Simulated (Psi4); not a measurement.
# GeH2ClO (SMILES [O][GeH2][Cl]): UBLYP/def2-SVPD

Aim: the vertical ionisation energy of GeH2ClO at UBLYP/def2-SVPD, from 2 runs. 

The results are computed with Psi4 1.11.

8 further runs of the same task are left out: 6 that didn't finish, 2 set aside as unsound or not needed.

## 1. The molecule

The species is GeH2ClO (5 atoms), meant as a doublet with charge 0. As SMILES, `[O][GeH2][Cl]`. The coordinates come from a PBE0-D4/def2-TZVP relaxation.

Bond lengths: O1–Ge2 1.781 Å, Ge2–Cl3 2.144 Å, Ge2–H4 1.531 Å, Ge2–H5 1.531 Å. Angles: O1–Ge2–Cl3 110.8°, O1–Ge2–H4 106.5°, O1–Ge2–H5 106.5°, Cl3–Ge2–H4 108.2°, Cl3–Ge2–H5 108.2°, H4–Ge2–H5 116.7°.

## 2. Energy and forces at UBLYP/def2-SVPD

Contents of job.json:

```json
{
  "schema_name": "qcschema_input",
  "schema_version": 1,
  "molecule": {
    "schema_name": "qcschema_molecule",
    "schema_version": 2,
    "symbols": ["O", "Ge", "Cl", "H", "H"],
    "geometry": [-0.5147614, -1.11833992, 3.07174982, 0.23375912, -0.15344576, -0.06519555, -2.54565006, 2.43793567, -1.47190768, 0.15306782, -2.53941397, -1.69886379, 2.76769288, 1.23399116, 0.08579357],
    "molecular_charge": 0,
    "molecular_multiplicity": 2,
    "fix_symmetry": "c1"
  },
  "driver": "gradient",
  "model": {
    "method": "blyp",
    "basis": "def2-SVPD"
  },
  "keywords": {
    "reference": "uks",
    "puream": true,
    "e_convergence": 1e-09,
    "d_convergence": 1e-08,
    "scf_type": "pk",
    "dft_radial_points": 99,
    "dft_spherical_points": 590,
    "maxiter": 100
  }
}
```

Run with:

```console
$ psi4 --qcschema job.json -n 1 --memory 2200MB
```

stdout:

```text
Psi4 1.11 release

gradient() will perform analytic gradient computation.

   => Loading Basis Set <=

    Name: DEF2-SVPD
    Role: ORBITAL
    Keyword: BASIS

         ---------------------------------------------------------
                                   SCF
                              UKS Reference
                        1 Threads,   2098 MiB Core
         ---------------------------------------------------------

  ==> Geometry <==

    Molecular point group: c1
    Full point group: C1

    Geometry (in Bohr), charge = 0, multiplicity = 2:

       Center              X                  Y                   Z               Mass
    ------------   -----------------  -----------------  -----------------  -----------------
         O            0.092238600938    -1.549429566305     3.140965973780    15.994914619570
         GE           0.840759120938    -0.584535406305     0.004020603780    73.921177761000
         CL          -1.938650059062     2.006846023695    -1.402691526220    34.968852682000
         H            0.760067820938    -2.970503616305    -1.629647636220     1.007825032230
         H            3.374692880938     0.802901513695     0.155009723780     1.007825032230

  Running in c1 symmetry.

  Rotational constants: A =      0.47524  B =      0.11472  C =      0.09601 [cm^-1]
  Rotational constants: A =  14247.46904  B =   3439.12161  C =   2878.42386 [MHz]
  Nuclear repulsion =  264.047620417348696

  Charge       = 0
  Multiplicity = 2
  Electrons    = 59
  Nalpha       = 30
  Nbeta        = 29

  ==> Algorithm <==

  SCF Algorithm Type is PK.
  DIIS enabled.
  MOM disabled.
  Fractional occupation disabled.
  Guess Type is SAD.
  Energy threshold   = 1.00e-09
  Density threshold  = 1.00e-08
  Integral threshold = 1.00e-12

  ==> Primary Basis <==

  Basis Set: DEF2-SVPD
    Blend: DEF2-SVPD
    Number of shells: 42
    Number of basis functions: 104
    Number of Cartesian functions: 112
    Spherical Harmonics?: true
    Max angular momentum: 2

  ==> DFT Potential <==

   => LibXC <=

    Version 7.1.2

   => Composite Functional: BLYP <=

    BLYP GGA Exchange-Correlation Functional

    Deriv               =              1
    GGA                 =           TRUE
    Meta                =          FALSE

    Exchange Hybrid     =          FALSE
    MP2 Hybrid          =          FALSE

   => Exchange Functionals <=

    1.0000     XC_GGA_X_B88

   => Correlation Functionals <=

    1.0000     XC_GGA_C_LYP

   => LibXC Density Thresholds  <==

    XC_GGA_C_LYP:  1.00E-14
    XC_GGA_X_B88:  1.00E-15

   => Molecular Quadrature <=

    Radial Scheme          =       TREUTLER
    Pruning Scheme         =           NONE
    Nuclear Scheme         =       TREUTLER

    Blocking Scheme        =         OCTREE
    BS radius alpha        =              1
    Pruning alpha          =              1
    Radial Points          =             99
    Spherical Points       =            590
    Total Points           =         280292
    Total Blocks           =           2125
    Max Points             =            256
    Max Functions          =            102
    Weights Tolerance      =       1.00E-15

  ==> Integral Setup <==

  Using in-core PK algorithm.
   Calculation information:
      Number of atoms:                   5
      Number of AO shells:              42
      Number of primitives:             80
      Number of atomic orbitals:       112
      Number of basis functions:       104

      Integral cutoff                 1.00e-12
      Number of threads:                 1

  Performing in-core PK
  Using 29817060 doubles for integral storage.
  We computed 384081 shell quartets total.
  Whereas there are 408156 unique shell quartets.

  ==> DiskJK: Disk-Based J/K Matrices <==

    J tasked:                  Yes
    K tasked:                   No
    wK tasked:                  No
    Memory [MiB]:              892
    Schwarz Cutoff:          1E-12

  Cached 50.0% of DFT collocation blocks in 0.351 [GiB].

  Minimum eigenvalue in the overlap matrix is 8.7076461050E-04.
  Reciprocal condition number of the overlap matrix is 1.2950360938E-04.
    Using symmetric orthogonalization.

  ==> Pre-Iterations <==

  SCF Guess: Superposition of Atomic Densities via on-the-fly atomic UHF (no occupation information).

   -------------------------
    Irrep   Nso     Nmo
   -------------------------
     A        104     104
   -------------------------
    Total     104     104
   -------------------------

  ==> Iterations <==

                        Total Energy        Delta E     RMS |[F,P]|

   @UKS iter SAD: -2609.99003032155952   -2.60999e+03   0.00000e+00
   @UKS iter   1: -2611.18969717342816   -1.19967e+00   2.56968e-02 DIIS/ADIIS
   @UKS iter   2: -2577.85685280922144    3.33328e+01   1.17893e-01 ADIIS
   @UKS iter   3: -2609.74212343301588   -3.18853e+01   3.00365e-02 DIIS/ADIIS
   @UKS iter   4: -2612.07483136840347   -2.33271e+00   1.50378e-02 DIIS/ADIIS
   @UKS iter   5: -2612.98555041105510   -9.10719e-01   6.21315e-03 DIIS/ADIIS
   @UKS iter   6: -2613.15796645841465   -1.72416e-01   2.23810e-03 DIIS/ADIIS
   @UKS iter   7: -2613.18015841614806   -2.21920e-02   9.45005e-04 DIIS/ADIIS
   @UKS iter   8: -2613.18641080089219   -6.25238e-03   2.39621e-04 DIIS/ADIIS
   @UKS iter   9: -2613.18680678124019   -3.95980e-04   3.81853e-05 DIIS
   @UKS iter  10: -2613.18681487110189   -8.08986e-06   1.38402e-05 DIIS
   @UKS iter  11: -2613.18681620215057   -1.33105e-06   2.10167e-06 DIIS
   @UKS iter  12: -2613.18681623946986   -3.73193e-08   1.27005e-06 DIIS
   @UKS iter  13: -2613.18681625237241   -1.29025e-08   2.46576e-07 DIIS
   @UKS iter  14: -2613.18681625277895   -4.06544e-10   6.04215e-08 DIIS
   @UKS iter  15: -2613.18681625280624   -2.72848e-11   1.64605e-08 DIIS
   @UKS iter  16: -2613.18681625280760   -1.36424e-12   3.68984e-09 DIIS
  Energy and wave function converged.

  ==> Post-Iterations <==

   Electrons on quadrature grid:
      Nalpha   =   29.9999991166 ; deviation = -8.834e-07
      Nbeta    =   29.0000001406 ; deviation = 1.406e-07
      Ntotal   =   58.9999992572 ; deviation = -7.428e-07

   @Spin Contamination Metric:   3.566633923E-03
   @S^2 Expected:                7.500000000E-01
   @S^2 Observed:                7.535666339E-01
   @S   Expected:                5.000000000E-01
   @S   Observed:                5.000000000E-01

    Orbital Energies [Eh]
    ---------------------

    Alpha Occupied:

       1A   -397.211131     2A   -100.722067     3A    -49.235818
       4A    -43.873837     5A    -43.873437     6A    -43.873055
       7A    -18.853817     8A     -9.186087     9A     -7.022902
      10A     -7.015403    11A     -7.015151    12A     -6.028831
      13A     -4.251909    14A     -4.250303    15A     -4.248149
      16A     -1.164761    17A     -1.161284    18A     -1.159026
      19A     -1.157340    20A     -1.157208    21A     -0.872900
      22A     -0.751717    23A     -0.517800    24A     -0.390306
      25A     -0.365688    26A     -0.354981    27A     -0.330010
      28A     -0.294416    29A     -0.285103    30A     -0.284020

    Alpha Virtual:

      31A     -0.054644    32A     -0.032329    33A     -0.019330
      34A      0.017998    35A      0.028861    36A      0.060763
      37A      0.066010    38A      0.068717    39A      0.086640
      40A      0.090229    41A      0.117784    42A      0.120527
      43A      0.122930    44A      0.162842    45A      0.167545
      46A      0.174642    47A      0.175811    48A      0.187195
      49A      0.209716    50A      0.224260    51A      0.242807
      52A      0.272044    53A      0.274524    54A      0.293651
      55A      0.297861    56A      0.308440    57A      0.321787
      58A      0.354581    59A      0.360603    60A      0.395670
      61A      0.454994    62A      0.480964    63A      0.497663
      64A      0.504340    65A      0.528615    66A      0.561799
      67A      0.561844    68A      0.635466    69A      0.646186
      70A      0.686232    71A      0.687847    72A      0.699824
      73A      0.725298    74A      0.804587    75A      0.872672
      76A      0.912628    77A      0.927247    78A      0.934065
      79A      0.959601    80A      0.969529    81A      1.051804
      82A      1.071044    83A      1.103072    84A      1.128149
      85A      1.186259    86A      1.282040    87A      1.397845
      88A      1.562973    89A      1.575516    90A      1.669567
      91A      1.713008    92A      1.720951    93A      1.871296
      94A      1.973594    95A      2.354301    96A      2.459552
      97A      2.478157    98A      2.529874    99A      2.577265
     100A      2.687525   101A      2.689848   102A      2.708949
     103A      2.759962   104A      2.982277

    Beta Occupied:

       1A   -397.211226     2A   -100.722103     3A    -49.235629
       4A    -43.873821     5A    -43.873314     6A    -43.872891
       7A    -18.833580     8A     -9.186121     9A     -7.023002
      10A     -7.015452    11A     -7.015138    12A     -6.028667
      13A     -4.251928    14A     -4.250131    15A     -4.247904
      16A     -1.164329    17A     -1.161304    18A     -1.158790
      19A     -1.157456    20A     -1.157009    21A     -0.825876
      22A     -0.750589    23A     -0.511419    24A     -0.368747
      25A     -0.363004    26A     -0.339239    27A     -0.289166
      28A     -0.285925    29A     -0.267597

    Beta Virtual:

      30A     -0.240238    31A     -0.051608    32A     -0.029277
      33A     -0.016464    34A      0.020058    35A      0.033212
      36A      0.063436    37A      0.066443    38A      0.069489
      39A      0.087038    40A      0.096151    41A      0.118951
      42A      0.123810    43A      0.125032    44A      0.163261
      45A      0.170897    46A      0.175549    47A      0.178089
      48A      0.188066    49A      0.212316    50A      0.226414
      51A      0.244518    52A      0.273277    53A      0.276049
      54A      0.294763    55A      0.300396    56A      0.310981
      57A      0.323329    58A      0.357117    59A      0.362588
      60A      0.397744    61A      0.458845    62A      0.481519
      63A      0.507533    64A      0.510080    65A      0.528616
      66A      0.564364    67A      0.568677    68A      0.638226
      69A      0.647527    70A      0.688053    71A      0.699070
      72A      0.703134    73A      0.727263    74A      0.805163
      75A      0.879536    76A      0.915914    77A      0.927526
      78A      0.938358    79A      0.961526    80A      0.972950
      81A      1.054815    82A      1.072155    83A      1.113152
      84A      1.181060    85A      1.195543    86A      1.305074
      87A      1.399725    88A      1.577236    89A      1.586748
      90A      1.683345    91A      1.724051    92A      1.732853
      93A      1.880077    94A      1.981754    95A      2.360651
      96A      2.458762    97A      2.478166    98A      2.530841
      99A      2.582028   100A      2.756915   101A      2.763110
     102A      2.774007   103A      2.774381   104A      3.009545

    Final Occupation by Irrep:
              A
    DOCC [    29 ]
    SOCC [     1 ]
    NA   [    30 ]
    NB   [    29 ]

  @UKS Final Energy: -2613.18681625280760

   => Energetics <=

    Nuclear Repulsion Energy =            264.0476204173486963
    One-Electron Energy =               -4158.7778226199534402
    Two-Electron Energy =                1398.1052554590116870
    DFT Exchange-Correlation Energy =    -116.5618695092149721
    Empirical Dispersion Energy =           0.0000000000000000
    VV10 Nonlocal Energy =                  0.0000000000000000
    Total Energy =                      -2613.1868162528076027

  UHF NO Occupations:
  HONO-2 :   28  A 1.9995255
  HONO-1 :   29  A 1.9994666
  HONO-0 :   30  A 1.0000000
  LUNO+0 :   31  A 0.0005334
  LUNO+1 :   32  A 0.0004745
  LUNO+2 :   33  A 0.0003918
  LUNO+3 :   34  A 0.0002939

Computation Completed

Properties will be evaluated at   0.000000,   0.000000,   0.000000 [a0]

Properties computed using the SCF density matrix

 Multipole Moments:

 ------------------------------------------------------------------------------------
     Multipole            Electronic (a.u.)      Nuclear  (a.u.)        Total (a.u.)
 ------------------------------------------------------------------------------------

 L = 1.  Multiply by 2.5417464519 to convert [e a0] to [Debye]
 Dipole X            :          1.8847752           -1.1800896            0.7046856
 Dipole Y            :         -1.0603487            0.8482108           -0.2121379
 Dipole Z            :         -0.5200594           -0.0640067           -0.5840662
 Magnitude           :                                                    0.9395305

 ------------------------------------------------------------------------------------

	total time  =         17 seconds =       0.28 minutes

         ------------------------------------------------------------
                                   SCF GRAD
         ------------------------------------------------------------

  ==> Geometry <==

    Molecular point group: c1
    Full point group: C1

    Geometry (in Bohr), charge = 0, multiplicity = 2:

       Center              X                  Y                   Z               Mass
    ------------   -----------------  -----------------  -----------------  -----------------
         O            0.092238600938    -1.549429566305     3.140965973780    15.994914619570
         GE           0.840759120938    -0.584535406305     0.004020603780    73.921177761000
         CL          -1.938650059062     2.006846023695    -1.402691526220    34.968852682000
         H            0.760067820938    -2.970503616305    -1.629647636220     1.007825032230
         H            3.374692880938     0.802901513695     0.155009723780     1.007825032230

  Nuclear repulsion =  264.047620417348696

  ==> Basis Set <==

  Basis Set: DEF2-SVPD
    Blend: DEF2-SVPD
    Number of shells: 42
    Number of basis functions: 104
    Number of Cartesian functions: 112
    Spherical Harmonics?: true
    Max angular momentum: 2

  ==> DirectJKGrad: Integral-Direct SCF Gradients <==

    Gradient:                    1
    J tasked:                  Yes
    K tasked:                   No
    wK tasked:                  No
    Integrals threads:           1
    Schwarz Cutoff:          1E-12

  ==> DFT Potential <==

   => LibXC <=

    Version 7.1.2

   => Composite Functional: BLYP <=

    BLYP GGA Exchange-Correlation Functional

    Deriv               =              1
    GGA                 =           TRUE
    Meta                =          FALSE

    Exchange Hybrid     =          FALSE
    MP2 Hybrid          =          FALSE

   => Exchange Functionals <=

    1.0000     XC_GGA_X_B88

   => Correlation Functionals <=

    1.0000     XC_GGA_C_LYP

   => LibXC Density Thresholds  <==

    XC_GGA_C_LYP:  1.00E-14
    XC_GGA_X_B88:  1.00E-15

   => Molecular Quadrature <=

    Radial Scheme          =       TREUTLER
    Pruning Scheme         =           NONE
    Nuclear Scheme         =       TREUTLER

    Blocking Scheme        =         OCTREE
    BS radius alpha        =              1
    Pruning alpha          =              1
    Radial Points          =             99
    Spherical Points       =            590
    Total Points           =         280292
    Total Blocks           =           2125
    Max Points             =            256
    Max Functions          =            102
    Weights Tolerance      =       1.00E-15

  -Total Gradient:
     Atom            X                  Y                   Z
    ------   -----------------  -----------------  -----------------
       1        0.000765018021     0.004326094200    -0.010266886996
       2       -0.007530907528     0.006061752622    -0.001812460421
       3        0.013209667009    -0.013149927326     0.008453220023
       4       -0.000587823568     0.005211354264     0.003650668153
       5       -0.005891842407    -0.002447918458     0.000025175241

	total time  =          5 seconds =       0.08 minutes

    Psi4 run time: 0:00:22.15
```

The result, in JSON:

```text
{
 "driver": "gradient",
 "model": {
  "method": "blyp",
  "basis": "def2-SVPD"
 },
 "success": true,
 "return_result": [0.0007650180207129792, 0.004326094199746625, -0.01026688699608913, -0.007530907527983043, 0.006061752622297365, -0.001812460420866295, 0.013209667008867748, -0.013149927325624158, 0.008453220023026856, -0.000587823568260318, 0.005211354264332835, 0.003650668153007061, -0.005891842407214465, -0.002447918457949852, 2.5175240996716183e-05],
 "properties": {
  "calcinfo_nbasis": 104,
  "calcinfo_nmo": 104,
  "calcinfo_nalpha": 30,
  "calcinfo_nbeta": 29,
  "calcinfo_natom": 5,
  "nuclear_repulsion_energy": 264.0476204173487,
  "return_energy": -2613.1868162528076,
  "return_gradient": [0.0007650180207129792, 0.004326094199746625, -0.01026688699608913, -0.007530907527983043, 0.006061752622297365, -0.001812460420866295, 0.013209667008867748, -0.013149927325624158, 0.008453220023026856, -0.000587823568260318, 0.005211354264332835, 0.003650668153007061, -0.005891842407214465, -0.002447918457949852, 2.5175240996716183e-05],
  "scf_one_electron_energy": -4158.777822619953,
  "scf_two_electron_energy": 1398.1052554590117,
  "scf_xc_energy": -116.56186950921497,
  "scf_dipole_moment": [0.7046856090163058, -0.21213791199651233, -0.5840661630051261],
  "scf_total_energy": -2613.1868162528076,
  "scf_total_gradient": [0.0007650180207129792, 0.004326094199746625, -0.01026688699608913, -0.007530907527983043, 0.006061752622297365, -0.001812460420866295, 0.013209667008867748, -0.013149927325624158, 0.008453220023026856, -0.000587823568260318, 0.005211354264332835, 0.003650668153007061, -0.005891842407214465, -0.002447918457949852, 2.5175240996716183e-05],
  "scf_iterations": 16
 }
}
```

Run time: 23 s. Hardware: 1 thread of Intel Xeon 6975P-C (Granite Rapids), shared host; peak memory 0.82 GiB.

(Part 1 of 2 ends here.)
